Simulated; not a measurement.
# LiWS2: a trial structure relaxed, part 2 of 2

Where does LiWS2 go from the start given, LiRhO2 type (R-3m, No. 166)?

DFT PBE, scalar-relativistic, plane waves, PAW. The steps go on from the part before.

### 4 The relaxation


The input, input.yaml:

```yaml
crystal:
  lattice:
    - [1.6166242013, 0.9333584178, 6.785138362]
    - [-1.6166242013, 0.9333584178, 6.785138362]
    - [0.0, -1.8667168356, 6.785138362]
  atoms:
    - { symbol: Li, position: [0.5, 0.5, 0.5] }
    - { symbol: W, position: [0.0, 0.0, 0.0] }
    - { symbol: S, position: [0.2535300932, 0.2535300932, 0.2535300932] }
    - { symbol: S, position: [0.7464699068, 0.7464699068, 0.7464699068] }
basis:
  ecutwfc: 420
kpoints:
  mp_grid: { grid: [18, 18, 18] }
hamiltonian:
  xc: pbe
scf:
  occupations: { method: gaussian, width: 0.1 }
output:
  forces: true
  stress: true
  eigenvalues: true
  write_density: true
  write_potential: true
  elf: true
  volumetric_format: npy
relax:
  adjacent_minimum: "off"
  f_tol: 0.01
  max_steps: 80
  cell: { stress_tol: 0.05 }
```

Run with:

```sh
$ dft run input.yaml --threads 1 --pin off --max-ram 2560MiB --backend cpu --events-out ev --progress --plain --runs-dir out
```

Output:

```text
Warning: RAYON_NUM_THREADS=1 ignored (pool sized by the plan → 1); use --threads N
basis.fft_grid_basis auto: the FFT boxes are laid along the combinations [[1, -1, 0], [0, 1, 0], [0, -1, 1]] of the cell's own vectors, 3.233, 7.037 and 3.233 Å long. The dense box has 24×48×24 points. Along the cell's own vectors, as sized, it would have 48×48×48, 4.00 times as many. Of the 12 symmetry operations that the crystal satisfies within crystal.symmetry.tolerance (time reversal apart; of a slab, those that keep its plane) the dense box along the cell's own vectors carries 12, and the one as laid loses 8 of those. basis.fft_grid_basis: typed keeps the cell's own vectors: state it where this run's energies or levels are differenced outside the engine with another run's, or held beside a run that keeps those vectors. Those combinations have planes normal to reciprocal vector 3, as the cell's own vectors have. Each planar average written beside output.write_density, output.write_potential has a row for each plane of the box: 24. The volumetric files lie along those combinations, not along the cell's own vectors: a cube or XSF file states them, and fields.json those of NumPy files.
Engine: dft, aarch64-unknown-linux-gnu
Pseudopotentials: kind: paw
Pseudopotential: Li, paw, valence charge 3, recommended cutoff 420 eV (normal), Li.paw
Pseudopotential: W, paw, valence charge 14, recommended cutoff 420 eV (normal), W.paw
Pseudopotential: S, paw, valence charge 6, recommended cutoff 420 eV (normal), S.paw
Functional definition: PBE
  parameter kappa = 0.804
  parameter beta = 0.06672455060314922
  exchange = pbe_x(kappa = kappa, mu = beta*pi^2/3)
  correlation = pbe_c(beta = beta)
Crystal: 4 atoms, lattice volume = 61.428 Å³
Basis set: ecut = 420 eV, 1217 PW (Γ), FFT grids on a1−a2, a2, −a2+a3, exchange–correlation on 48×96×48 points (8 copies of the dense FFT grid, shifted against one another)
Bands: 19, of which v1, the nominal top of the filled ones, is band 15 counted from 1 (14 counted from 0)
Symmetry: 12 space group operations
Space group: R-3m (ITA 166), of the structure as read, at distance tolerance 3.9e-5 Å
k-points: 580 of 5832
Non-local potential: Li, projectors of the file, l = 0: 3, l = 1: 2, l = 2: 1
Non-local potential: W, projectors of the file, l = 0: 3, l = 1: 2, l = 2: 2, l = 3: 1
Non-local potential: S, projectors of the file, l = 0: 2, l = 1: 2, l = 2: 2
PAW form: soft (Blöchl's): semilocal exchange-correlation on the pseudo side does not see the compensation charge
PAW one-centre angular grid: Li, 110 points (default); XC on 64 Gauss nodes
PAW one-centre angular grid: W, 590 points (default); XC on 64 Gauss nodes
PAW one-centre angular grid: S, 110 points (default); XC on 64 Gauss nodes
Initial density: superposition of atomic densities (neutral atoms: chi_scale 0, normalization atom), corrected by the library's trained network
Initial wavefunctions: pseudopotential atomic-orbital guess
Functional: x = pbe(κ = 0.804, μ = 0.2195149727645171), c = pbe(β = 0.06672455060314922)
SCF iter   1: F=—  HF=-12396.271747 eV  |F-HF|=—  |Δ(HF+E_count)|=         —  Δρ=4.22e-3  dr2=9.50e-3  ethr=1.77e-3  ⟨swp⟩=5.0  Hψ=56255  notcnv=0
preconditioner: auto → Kerker (q_TF=auto, 2.407 Å⁻¹)  [metal: Δε(μ)=0.002 eV  Ē_g=8.636 eV  σ=0.100 eV  W_gap=0.01  n_scr=16 (ndim 8)  ℏωp=20.7 eV  f_vac=0.000  D(μ)=1.48/eV (n_scr^D=4)]
SCF iter   2: F=—  HF=-12396.270197 eV  |F-HF|=—  |Δ(HF+E_count)|=   1.55e-3  Δρ=2.20e-3  dr2=3.37e-3  ethr=3.28e-5  ⟨swp⟩=1.0  Hψ=15666  notcnv=0
SCF iter   3: F=—  HF=-12396.270394 eV  |F-HF|=—  |Δ(HF+E_count)|=   1.97e-4  Δρ=6.35e-4  dr2=4.31e-4  ethr=1.16e-5  ⟨swp⟩=2.4  Hψ=14504  notcnv=0
SCF iter   4: F=—  HF=-12396.270382 eV  |F-HF|=—  |Δ(HF+E_count)|=   1.17e-5  Δρ=1.71e-4  dr2=5.20e-5  ethr=1.49e-6  ⟨swp⟩=2.0  Hψ=14826  notcnv=0
SCF iter   5: F=—  HF=-12396.270283 eV  |F-HF|=—  |Δ(HF+E_count)|=   9.92e-5  Δρ=4.11e-5  dr2=2.98e-6  ethr=1.79e-7  ⟨swp⟩=2.5  Hψ=15520  notcnv=0
SCF iter   6: F=—  HF=-12396.270283 eV  |F-HF|=—  |Δ(HF+E_count)|=   1.58e-7  Δρ=1.38e-5  dr2=3.05e-7  ethr=1.03e-8  ⟨swp⟩=2.2  Hψ=14322  notcnv=0
SCF iter   7: F=-12396.270283 eV  HF=-12396.270283 eV  |F-HF|=7.99e-9  |Δ(HF+E_count)|=   1.03e-9  Δρ=4.60e-6  dr2=2.82e-8  ethr=3.45e-10  ⟨swp⟩=9.9  Hψ=69692  notcnv=0
SCF 1 converged in 7 iterations: F = -12396.270283 eV  dr2 = 2.82e-8
relax step   1: F+E_penalty+E_count = -12396.27028310 eV  Δ(F+E_penalty+E_count) = +0.000e0 eV  max|allowed force component| = 1.117e-1 eV/Å  Δτ_max = 0.0000 Å  P = +0.039 GPa  Ω = 61.428 Å³  (7 SCF iters, dr2 threshold 1.00e-7 eV, accepted)
Crystal: 4 atoms, lattice volume = 62.056 Å³
Initial density: handed on by an earlier stage of this run
Initial wavefunctions: those handed on with the density
iter 1 solved again at ethr=7.28e-6 eV; its pass at ethr=3.10e-3 eV (dr2=2.11e-3 eV) is discarded
SCF iter   1: F=—  HF=-12396.275899 eV  |F-HF|=—  |Δ(HF+E_count)|=         —  Δρ=1.86e-3  dr2=2.14e-3  ethr=7.28e-6  ⟨swp⟩=1.2  Hψ=68652  notcnv=0
preconditioner: auto → Kerker (q_TF=auto, 2.403 Å⁻¹)  [metal: Δε(μ)=0.003 eV  Ē_g=8.609 eV  σ=0.100 eV  W_gap=0.02  n_scr=16 (ndim 8)  ℏωp=20.5 eV  f_vac=0.000  D(μ)=1.49/eV (n_scr^D=4)]
SCF iter   2: F=—  HF=-12396.275480 eV  |F-HF|=—  |Δ(HF+E_count)|=   4.19e-4  Δρ=1.03e-3  dr2=7.36e-4  ethr=7.28e-6  ⟨swp⟩=1.0  Hψ=11022  notcnv=0
SCF iter   3: F=—  HF=-12396.275280 eV  |F-HF|=—  |Δ(HF+E_count)|=   2.00e-4  Δρ=1.81e-4  dr2=2.84e-5  ethr=2.54e-6  ⟨swp⟩=2.3  Hψ=16168  notcnv=0
SCF iter   4: F=—  HF=-12396.275184 eV  |F-HF|=—  |Δ(HF+E_count)|=   9.60e-5  Δρ=6.88e-5  dr2=3.97e-6  ethr=9.80e-8  ⟨swp⟩=2.6  Hψ=16336  notcnv=0
SCF iter   5: F=—  HF=-12396.275184 eV  |F-HF|=—  |Δ(HF+E_count)|=   2.36e-7  Δρ=1.74e-5  dr2=4.17e-7  ethr=1.37e-8  ⟨swp⟩=2.5  Hψ=18553  notcnv=0
SCF iter   6: F=-12396.275184 eV  HF=-12396.275184 eV  |F-HF|=1.60e-8  |Δ(HF+E_count)|=   3.82e-9  Δρ=4.49e-6  dr2=3.18e-8  ethr=1.38e-9  ⟨swp⟩=8.2  Hψ=65435  notcnv=0
SCF 2 converged in 6 iterations: F = -12396.275184 eV  dr2 = 3.18e-8
relax step   2: F+E_penalty+E_count = -12396.27518422 eV  Δ(F+E_penalty+E_count) = -4.901e-3 eV  max|allowed force component| = 2.841e-2 eV/Å  Δτ_max = 0.0092 Å  P = -0.332 GPa  Ω = 62.056 Å³  energy of the carried Pulay correction = -8.886e-5 eV  (6 SCF iters, dr2 threshold 4.00e-7 eV, accepted)
Crystal: 4 atoms, lattice volume = 61.763 Å³
Basis set: ecut = 420 eV, 1205 PW (Γ), FFT grids on a1−a2, a2, −a2+a3, exchange–correlation on 48×96×48 points (8 copies of the dense FFT grid, shifted against one another)
iter 1 solved again at ethr=4.53e-7 eV; its pass at ethr=3.10e-3 eV (dr2=1.31e-4 eV) is discarded
SCF iter   1: F=—  HF=-12396.276020 eV  |F-HF|=—  |Δ(HF+E_count)|=         —  Δρ=4.14e-4  dr2=1.39e-4  ethr=4.53e-7  ⟨swp⟩=2.8  Hψ=61166  notcnv=0
preconditioner: auto → Kerker (q_TF=auto, 2.405 Å⁻¹)  [metal: Δε(μ)=0.005 eV  Ē_g=8.625 eV  σ=0.100 eV  W_gap=0.03  n_scr=16 (ndim 8)  ℏωp=20.6 eV  f_vac=0.000  D(μ)=1.48/eV (n_scr^D=4)]
SCF iter   2: F=—  HF=-12396.275901 eV  |F-HF|=—  |Δ(HF+E_count)|=   1.19e-4  Δρ=2.20e-4  dr2=4.05e-5  ethr=4.53e-7  ⟨swp⟩=1.1  Hψ=11068  notcnv=0
SCF iter   3: F=—  HF=-12396.275891 eV  |F-HF|=—  |Δ(HF+E_count)|=   1.02e-5  Δρ=6.22e-5  dr2=6.79e-6  ethr=1.40e-7  ⟨swp⟩=2.5  Hψ=16341  notcnv=0
SCF iter   4: F=—  HF=-12396.275889 eV  |F-HF|=—  |Δ(HF+E_count)|=   1.25e-6  Δρ=2.35e-5  dr2=7.59e-7  ethr=2.34e-8  ⟨swp⟩=1.9  Hψ=12684  notcnv=0
SCF iter   5: F=-12396.275889 eV  HF=-12396.275889 eV  |F-HF|=1.81e-8  |Δ(HF+E_count)|=   1.32e-7  Δρ=6.25e-6  dr2=4.90e-8  ethr=1.38e-9  ⟨swp⟩=9.7  Hψ=76268  notcnv=0
SCF 3 converged in 5 iterations: F = -12396.275889 eV  dr2 = 4.90e-8
relax step   3: F+E_penalty+E_count = -12396.27588917 eV  Δ(F+E_penalty+E_count) = -7.050e-4 eV  max|allowed force component| = 1.704e-2 eV/Å  Δτ_max = 0.0031 Å  P = +0.021 GPa  Ω = 61.763 Å³  energy of the carried Pulay correction = -4.755e-5 eV  (5 SCF iters, dr2 threshold 4.00e-7 eV, accepted)
Crystal: 4 atoms, lattice volume = 61.735 Å³
iter 1 solved again at ethr=9.31e-8 eV; its pass at ethr=3.10e-3 eV (dr2=2.70e-5 eV) is discarded
SCF iter   1: F=—  HF=-12396.276024 eV  |F-HF|=—  |Δ(HF+E_count)|=         —  Δρ=1.11e-4  dr2=2.69e-5  ethr=9.31e-8  ⟨swp⟩=2.1  Hψ=57456  notcnv=0
preconditioner: auto → Kerker (q_TF=auto, 2.405 Å⁻¹)  [metal: Δε(μ)=0.004 eV  Ē_g=8.624 eV  σ=0.100 eV  W_gap=0.02  n_scr=16 (ndim 8)  ℏωp=20.6 eV  f_vac=0.000  D(μ)=1.48/eV (n_scr^D=4)]
SCF iter   2: F=—  HF=-12396.275927 eV  |F-HF|=—  |Δ(HF+E_count)|=   9.66e-5  Δρ=5.16e-5  dr2=5.89e-6  ethr=9.28e-8  ⟨swp⟩=1.1  Hψ=11071  notcnv=0
SCF iter   3: F=—  HF=-12396.275924 eV  |F-HF|=—  |Δ(HF+E_count)|=   3.61e-6  Δρ=2.02e-5  dr2=1.49e-6  ethr=2.03e-8  ⟨swp⟩=1.1  Hψ=11076  notcnv=0
SCF iter   4: F=—  HF=-12396.275924 eV  |F-HF|=—  |Δ(HF+E_count)|=   2.79e-7  Δρ=9.73e-6  dr2=1.38e-7  ethr=5.14e-9  ⟨swp⟩=2.1  Hψ=13218  notcnv=0
SCF iter   5: F=-12396.275923 eV  HF=-12396.275923 eV  |F-HF|=7.51e-9  |Δ(HF+E_count)|=   3.96e-8  Δρ=4.64e-6  dr2=1.42e-8  ethr=6.26e-11  ⟨swp⟩=6.3  Hψ=69049  notcnv=0
SCF 4 converged in 5 iterations: F = -12396.275923 eV  dr2 = 1.42e-8
relax step   4: F+E_penalty+E_count = -12396.27592345 eV  Δ(F+E_penalty+E_count) = -3.428e-5 eV  max|allowed force component| = 2.202e-3 eV/Å  Δτ_max = 0.0016 Å  P = -0.010 GPa  Ω = 61.735 Å³  energy of the carried Pulay correction = -4.357e-5 eV  (5 SCF iters, dr2 threshold 1.81e-8 eV, accepted)
Initial wavefunctions: pseudopotential atomic-orbital guess (no wavefunctions were taken with the density)
iter 1 solved again at ethr=6.45e-8 eV; its pass at ethr=3.10e-3 eV (dr2=1.87e-5 eV) is discarded
SCF iter   1: F=—  HF=-12396.276052 eV  |F-HF|=—  |Δ(HF+E_count)|=         —  Δρ=5.20e-5  dr2=7.65e-8  ethr=6.45e-8  ⟨swp⟩=3.0  Hψ=84615  notcnv=0
preconditioner: auto → Kerker (q_TF=auto, 2.405 Å⁻¹)  [metal: Δε(μ)=0.004 eV  Ē_g=8.623 eV  σ=0.100 eV  W_gap=0.02  n_scr=16 (ndim 8)  ℏωp=20.6 eV  f_vac=0.000  D(μ)=1.48/eV (n_scr^D=4)]
SCF iter   2: F=—  HF=-12396.275966 eV  |F-HF|=—  |Δ(HF+E_count)|=   8.60e-5  Δρ=2.65e-5  dr2=2.01e-8  ethr=2.64e-10  ⟨swp⟩=2.0  Hψ=18870  notcnv=0
SCF iter   3: F=—  HF=-12396.275969 eV  |F-HF|=—  |Δ(HF+E_count)|=   3.33e-6  Δρ=1.37e-6  dr2=5.80e-10  ethr=6.93e-11  ⟨swp⟩=2.7  Hψ=19023  notcnv=0
SCF iter   4: F=—  HF=-12396.275969 eV  |F-HF|=—  |Δ(HF+E_count)|=   4.55e-9  Δρ=4.16e-7  dr2=1.66e-10  ethr=2.00e-12  ⟨swp⟩=2.1  Hψ=16064  notcnv=0
SCF iter   5: F=-12396.275969 eV  HF=-12396.275969 eV  |F-HF|=2.55e-11  |Δ(HF+E_count)|=  1.33e-10  Δρ=1.18e-7  dr2=3.23e-11  ethr=1.00e-12  ⟨swp⟩=5.0  Hψ=51085  notcnv=0
SCF 5 converged in 5 iterations: F = -12396.275969 eV  dr2 = 3.23e-11
relax step   5: F+E_penalty+E_count = -12396.27596888 eV  Δ(F+E_penalty+E_count) = -4.543e-5 eV  max|allowed force component| = 2.162e-3 eV/Å  Δτ_max = 0.0000 Å  P = -0.010 GPa  Ω = 61.735 Å³  stress off target by 2.85e-2 GPa  SCF on the basis re-selected at this cell (its energy is not comparable with the rows above)  (5 SCF iters)
basis re-selected at this cell: Δ(F+E_penalty+E_count) = -4.543e-5 eV, ΔP = -0.000 GPa vs the last step (what re-selecting the basis moved, of the pressure what is left beyond the Pulay correction that the steps carried, after the strain that the cell walked since its last selection, with what the two solves' SCF thresholds leave and, on support functions, any second-order correction that the steps lacked; it is no measure of the basis error at this ecutwfc). This SCF's stress stands 2.85e-2 GPa from its target on what of the cell is left free (relax.cell.stress_tol is 5.00e-2 GPa) and its largest allowed force component is 2.16e-3 eV/Å (relax.f_tol is 1.00e-2 eV/Å): within both
SCF converged after 5 iterations
Free energy (F): -12396.275969 eV
Harris-Foulkes:  -12396.275969 eV  (|F-HF|=2.55e-11)
Internal energy: -12396.268573 eV  (E = F + TS)
E sigma→0 (E₀):  -12396.272271 eV
Entropy (-TS):   -0.007396 eV (-1.849 meV/atom)
Fermi energy:    11.710218 eV
--- Per-component energies (eV) ---
  E_band       = -258.390195
  E_kinetic    = 690.321215
  E_local      = -1747.000986  (includes V_loc(G=0)·N_el)
  E_nonlocal   = 24.306661
  E_hartree    = 675.979135
  E_xc         = -473.513661
  E_vxc        = -429.813311  (∫ρ·V_xc dr)
  E_paw        = -9784.467507  (= ΣΔE_a)
  E_vpaw       = -148.162191  (= ΣTr[D̂ρ^β])
  E_aug_tail   = -0.000041  (compensation charges beyond the density's cutoff)
  E_ewald      = -1781.893388
  E_smearing   = -0.007396  (= −TS)
  E_closure    = 0.000000  (closes the sum)
  Σ components = -12396.275969   (vs F -12396.275969, Δ=0.00e0)
--- Forces (eV/Å), atoms counted from 1 ---
  atom   1  Li    -0.00000000     0.00000000     0.00000000
  atom   2  W      0.00000000     0.00000000    -0.00000000
  atom   3  S     -0.00000000    -0.00000000    -0.00216175
  atom   4  S      0.00000000     0.00000000     0.00216175
  max |Σ_I F_I| component: 3.28e-31 eV/Å
--- Stress (GPa, compression-positive) ---
       -0.000290       0.000000       0.000000
        0.000000      -0.000290       0.000000
        0.000000       0.000000      -0.028529
  P = ⅓ Tr σ = -0.0097 GPa (-0.097 kbar)
--- Band table (eV; the first three rows and the last of 580) ---
  k-point 0: bands = ["-63.1445", "-35.3264", "-27.3919", "-27.2962", "-27.2962", "-3.9952", "-2.6664", "3.7283", "7.5200", "7.5200", "8.1450", "9.8611", "10.5052", "10.5052", "10.8759", "10.8759", "14.2475", "14.2475", "15.4262"]
  k-point 1: bands = ["-63.1442", "-35.3262", "-27.3905", "-27.3040", "-27.2981", "-3.9478", "-2.6502", "3.7882", "7.2456", "7.5400", "8.3526", "9.7714", "10.1360", "10.1834", "11.0981", "11.1985", "14.0424", "14.2157", "15.5720"]
  k-point 2: bands = ["-63.1432", "-35.3256", "-27.3866", "-27.3264", "-27.3034", "-3.8085", "-2.6025", "3.9633", "6.7984", "7.5886", "8.5757", "9.0916", "9.7716", "10.0469", "11.2489", "11.6136", "13.6965", "14.1474", "15.8929"]
  k-point 579: bands = ["-63.1445", "-35.3264", "-27.3919", "-27.2963", "-27.2963", "-3.8820", "-2.8621", "4.4271", "6.6483", "7.5312", "7.5312", "10.4598", "10.4598", "10.7414", "10.8861", "10.8861", "14.2361", "14.2361", "16.4241"]
--- Relaxed structure (4 steps of the walk, 4 accepted, 1 SCFs on fresh bases) ---
  F+E_penalty+E_count = -12396.27596888 eV   max|allowed force component| = 2.162e-3 eV/Å   (the final SCF, on the basis selected at the relaxed cell)
  cell:  # Å, volume = 61.7352 Å³
    - [1.6304632109987258, 0.9413483737738964, 6.703791114998143]
    - [-1.6304632109987258, 0.9413483737738964, 6.703791114998143]
    - [1.599297880656282e-33, -1.8826967475477914, 6.703791114998143]
  atoms:
    - { symbol: Li, position: [0.5, 0.5, 0.5000000000000001] }
    - { symbol: W, position: [4.2610859779762237e-20, 4.2610859779762285e-20, 4.2610859779762273e-20] }
    - { symbol: S, position: [0.2537521065838074, 0.2537521065838074, 0.2537521065838074] }
    - { symbol: S, position: [0.7462478934161926, 0.7462478934161926, 0.7462478934161928] }
```

It took 3.4 min on 1 thread of Arm Neoverse V1, shared host; peak memory 0.81 GiB.

Step by step:

```
step  energy from step 1 (eV/cell)  largest force component (eV/Å)  pressure (GPa)  volume (Å³)
   1                        0.0000                          0.1117            0.04        61.43
   2                       -0.0049                          0.0284           -0.33        62.06
   3                       -0.0056                          0.0170            0.02        61.76
   4                       -0.0056                          0.0022           -0.01        61.74
   5                       -0.0057                          0.0022           -0.01        61.74
```

Step 1 is the start. Step 5 repeats the geometry before it on a plane-wave basis chosen anew for that cell, so its energy need not be comparable with the rows above.

Lengths and angles in the start's conventional setting:

|  | before | after | change |
| --- | --- | --- | --- |
| a (Å) | 3.233 | 3.261 | +0.9 % |
| b (Å) | 3.233 | 3.261 | +0.9 % |
| c (Å) | 20.355 | 20.111 | -1.2 % |
| volume (Å³/atom) | 15.36 | 15.43 | +0.5 % |
| shortest distance (Å) | 2.475 | 2.471 | -0.1 % |
| space group (0.01 Å) | R-3m | R-3m | same |

Forces and stress were held to the start's 12 operations: a distortion of lower symmetry was not tested.

Axes a, b and c in the maps are those of this run's conventional cell (a, b, c = 3.261, 3.261, 20.111 Å).

Density in a lattice plane of the grid's cell (edges 3.26 and 20.11 Å, at 0.000 of the third edge), which holds Li and W and S.

Ten even steps from '0' (0.04 e/Å³) to '9' (8.14 e/Å³):
```
000000
000000
000000
000000
010001
000000
000000
000000
000000
910001
000000
000000
000000
000000
010001
000000
000000
000000
000000
450005
```
Columns run along the first of these edges and rows up along the second, over one cell in 6 and 20 even steps from the bottom left corner. Atoms in the plane (fractional): Li at (1.00, 0.50), W at (0.00, 0.00), S at (0.00, 0.25), S at (0.00, 0.75).

ELF in the same plane.

Ten even steps from ' ' (0.00) to '@' (0.93):
```
--::++##++::
  ::##%%##::
    ......  
@@%%==  ==%%
  ####..####
##**::::::**
::::::::::::
  ::##%%##::
  ..**##**..
@@==      ==
  ..**##**..
  ::##%%##::
::::::::::::
##**::::::**
  ####..####
@@%%==  ==%%
    ......  
  ::##%%##::
--::++##++::
  ##::--::##
```
Columns run along the first of these edges and rows up along the second, over one cell in 6 and 20 even steps from the bottom left corner. Atoms in the plane (fractional): Li at (1.00, 0.50), W at (0.00, 0.00), S at (0.00, 0.25), S at (0.00, 0.75).

Both are smooth fields of the valence electrons: close to the nuclei they are not physical.

Outside the cores ELF peaks at 0.91 beside S, off the lines to its neighbours, 0.8 Å from S; 0.87 on the S–W line, 0.9 Å from S; 0.87 in the shell around S, 0.8 Å from S.

### 5 Results

What follows sums up all 2 parts. Changes of volume or cell count from the first structure of part 1.

Formation energies count from the elements, computed with the same settings in runs not shown here.

```
                          quantity                                                                        value
               cell (conventional)  a = 3.261 Å, b = 3.261 Å, c = 20.111 Å, α = 90.00°, β = 90.00°, γ = 120.00°
                       space group                                                               R-3m (No. 166)
                            volume                                                                15.43 Å³/atom
                   gap on the mesh                                                                 none (metal)
formation energy from the elements                                                               -0.661 eV/atom
```

The space group stayed R-3m, and from the first guess the volume went from 17.67 to 15.43 Å³/atom. With -0.66 eV/atom it lies under the elements, which doesn't yet make it stable against other compounds of them. The runs treat W without spin-orbit coupling. Spin polarisation is off in the runs that give these values; a magnetic solution could lie lower.
